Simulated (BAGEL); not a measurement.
# CH2GaNO (GaH2(NCO)): PBE0/cc-pVDZ (density fitting with qzvpp-jkfit)

What is the energy change on altering one bond length of CH2GaNO (GaH2(NCO)) at PBE0/cc-pVDZ (density fitting with qzvpp-jkfit)? 

The calculation is run with BAGEL 1.2.2.

8 further runs of the same task are left out: 6 that didn't finish, 2 set aside as unsound or not needed.

## 1. The molecule

CH2GaNO: 6 atoms, total charge 0, spin state singlet. As SMILES, `[H][Ga]([H])[N]=C=O`. Geometry: a GFN2-xTB relaxation, a rough one for these elements and not checked as a minimum.

Bond lengths: Ga1–N4 1.821 Å, N4–C5 1.197 Å, C5–O6 1.155 Å, Ga1–H2 1.546 Å, Ga1–H3 1.545 Å. Angles: Ga1–N4–C5 178.4°, N4–C5–O6 179.9°, H2–Ga1–N4 116.8°, H3–Ga1–N4 116.6°, H2–Ga1–H3 126.6°.

## 2. A single-point energy at PBE0/cc-pVDZ (density fitting with qzvpp-jkfit)

File input.json:

```json
{ "bagel": [

{
  "title": "molecule",
  "basis": "cc-pvdz.json",
  "df_basis": "qzvpp-jkfit",
  "angstrom": true,
  "geometry": [
    { "atom": "Ga", "xyz": [       0.634050,       1.100680,      -0.000710 ] },
    { "atom": "H", "xyz": [       2.176110,       1.007170,       0.048140 ] },
    { "atom": "H", "xyz": [      -0.210390,       2.394530,      -0.031980 ] },
    { "atom": "N", "xyz": [      -0.282780,      -0.472230,      -0.021410 ] },
    { "atom": "C", "xyz": [      -0.872970,      -1.513430,      -0.004830 ] },
    { "atom": "O", "xyz": [      -1.444020,      -2.516730,       0.010780 ] }
  ]
},

{
  "title": "ks",
  "xc_func": "pbe0"
},

{
  "title": "print",
  "file": "orbitals.molden",
  "orbitals": true
}

]}
```

The basis set cc-pVDZ is read from a file made from the Basis Set Exchange's data (not shown).

Launch:

```
$ BAGEL_NUM_THREADS=1 BAGEL input.json > input.out
```

The log of the run:

```text
* using 1 threads per process

  ===============================================================
  ===============================================================

  *** Geometry ***

  { "atom" : "Ga", "xyz" : [      1.198181,      2.079984,     -0.001342 ] },
  { "atom" : "H", "xyz" : [      4.112252,      1.903275,      0.090971 ] },
  { "atom" : "H", "xyz" : [     -0.397579,      4.525006,     -0.060433 ] },
  { "atom" : "N", "xyz" : [     -0.534377,     -0.892385,     -0.040459 ] },
  { "atom" : "C", "xyz" : [     -1.649674,     -2.859968,     -0.009127 ] },
  { "atom" : "O", "xyz" : [     -2.728802,     -4.755930,      0.020371 ] },

  Number of auxiliary basis functions:      531

  Since a DF basis is specified, we compute 2- and 3-index integrals:
    o Being stored without compression. Storage requirement is 0.027 GB

  Number of basis functions:       79
  Number of electrons      :       54

    * METHOD: MOLECULE                             0.29

  *** Kohn-Sham DFT ***

    * Removing 9082 points whose weight is below 1.00e-10
    * Grid points: 80354

  === Nuclear Repulsion ===
   207.5974570680

       - DIIS with orbital gradients will be used.

  === KS iteration (pbe0 / cc-pvdz.json) ===
      0      -2058.77913624          0.10799221           0.29
      1      -1902.46486138          0.26520420           0.28
      2      -2035.85715427          0.10889036           0.28
      3      -1970.27100622          0.20103585           0.28
      4      -2077.80404199          0.10793441           0.28
      5      -2086.11750952          0.06511422           0.28
      6      -2092.90464186          0.03864398           0.28
      7      -2093.27640501          0.02425983           0.28
      8      -2093.50117093          0.01920566           0.28
      9      -2093.63343781          0.01043816           0.28
     10      -2093.69076820          0.00169108           0.28
     11      -2093.69240079          0.00043187           0.29
     12      -2093.69249992          0.00007164           0.29
     13      -2093.69250352          0.00001220           0.29
     14      -2093.69250359          0.00000323           0.29
     15      -2093.69250360          0.00000061           0.29
     16      -2093.69250360          0.00000044           0.28
     17      -2093.69250360          0.00000035           0.28
     18      -2093.69250360          0.00000003           0.28
     19      -2093.69250360          0.00000001           0.28
     20      -2093.69250360          0.00000000           0.29
    * SCF iteration converged.

    * Permanent dipole moment:
           (   -0.492055,    -0.847256,    -0.002220) a.u.

    * METHOD: KS                                   6.33

    * METHOD: PRINT                                0.02

  ===============================================================
```

Wall time 6.9 s (1 thread of Arm Neoverse V1, shared host); peak memory 0.34 GiB.

## 3. The distorted shape

File input.json:

```json
{ "bagel": [

{
  "title": "molecule",
  "basis": "cc-pvdz.json",
  "df_basis": "qzvpp-jkfit",
  "angstrom": true,
  "geometry": [
    { "atom": "Ga", "xyz": [    0.719700,    1.251161,   -0.003051 ] },
    { "atom": "H", "xyz": [    2.261760,    1.157651,    0.045799 ] },
    { "atom": "H", "xyz": [   -0.124740,    2.545011,   -0.034321 ] },
    { "atom": "N", "xyz": [   -0.197130,   -0.321749,   -0.023751 ] },
    { "atom": "C", "xyz": [   -0.787320,   -1.362949,   -0.007171 ] },
    { "atom": "O", "xyz": [   -1.444020,   -2.516730,    0.010780 ] }
  ]
},
{ "title": "ks", "xc_func": "pbe0" },
{ "title": "print", "file": "orbitals.molden", "orbitals": true }

]}
```

The basis set cc-pVDZ is read from a file made from the Basis Set Exchange's data (not shown).

Launch:

```
$ BAGEL_NUM_THREADS=1 BAGEL input.json > input.out
```

The log of the run:

```text
* using 1 threads per process

  ===============================================================
  ===============================================================

  *** Geometry ***

  { "atom" : "Ga", "xyz" : [      1.360036,      2.364352,     -0.005766 ] },
  { "atom" : "H", "xyz" : [      4.274107,      2.187643,      0.086548 ] },
  { "atom" : "H", "xyz" : [     -0.235724,      4.809374,     -0.064857 ] },
  { "atom" : "N", "xyz" : [     -0.372522,     -0.608017,     -0.044883 ] },
  { "atom" : "C", "xyz" : [     -1.487819,     -2.575600,     -0.013551 ] },
  { "atom" : "O", "xyz" : [     -2.728802,     -4.755930,      0.020371 ] },

  Number of auxiliary basis functions:      531

  Since a DF basis is specified, we compute 2- and 3-index integrals:
    o Being stored without compression. Storage requirement is 0.027 GB

  Number of basis functions:       79
  Number of electrons      :       54

    * METHOD: MOLECULE                             0.29

  *** Kohn-Sham DFT ***

    * Removing 8874 points whose weight is below 1.00e-10
    * Grid points: 80562

  === Nuclear Repulsion ===
   202.5565975786

       - DIIS with orbital gradients will be used.

  === KS iteration (pbe0 / cc-pvdz.json) ===
      0      -2048.71042935          0.11192873           0.32
      1      -1873.14618889          0.24204473           0.30
      2      -2044.39566565          0.12088416           0.30
      3      -1977.88876021          0.20814731           0.30
      4      -2085.44122607          0.09462928           0.30
      5      -2093.00292609          0.03164931           0.30
      6      -2092.59097641          0.04644089           0.30
      7      -2093.36829847          0.02286400           0.30
      8      -2093.62505121          0.00726038           0.29
      9      -2093.64867558          0.00470345           0.29
     10      -2093.66298725          0.00027626           0.30
     11      -2093.66302608          0.00005734           0.30
     12      -2093.66302456          0.00008394           0.29
     13      -2093.66302818          0.00001336           0.29
     14      -2093.66302823          0.00000782           0.29
     15      -2093.66302826          0.00000247           0.29
     16      -2093.66302827          0.00000038           0.30
     17      -2093.66302827          0.00000012           0.30
     18      -2093.66302827          0.00000002           0.30
     19      -2093.66302827          0.00000002           0.30
     20      -2093.66302827          0.00000001           0.29
    * SCF iteration converged.

    * Permanent dipole moment:
           (   -0.774185,    -1.341102,     0.002559) a.u.

    * METHOD: KS                                   6.65

    * METHOD: PRINT                                0.02

  ===============================================================
```

Wall time 7.2 s (1 thread of Arm Neoverse V1, shared host); peak memory 0.34 GiB.

## 4. Summary of results

Level: PBE0/cc-pVDZ (density fitting with qzvpp-jkfit).

| quantity | value |
| --- | --- |
| first shape: total energy | -2093.69250 Eh |
| first shape: dipole moment | 2.49 D |
| first shape: HOMO energy | -7.92 eV |
| first shape: LUMO energy | -1.81 eV |
| first shape: HOMO–LUMO gap | 6.11 eV |
| distorted shape: total energy | -2093.66303 Eh |
| distorted shape: dipole moment | 3.94 D |
| distorted shape: HOMO energy | -8.01 eV |
| distorted shape: LUMO energy | -2.19 eV |
| distorted shape: HOMO–LUMO gap | 5.81 eV |
| energy change with the C5–O6 bond stretched from 1.155 to 1.328 Å | 0.802 eV |

What this shows: With the C5–O6 bond stretched from 1.155 to 1.328 Å the energy rises by 0.80 eV (77.4 kJ/mol). The first shape isn't relaxed at this level, so the change isn't measured from a minimum.
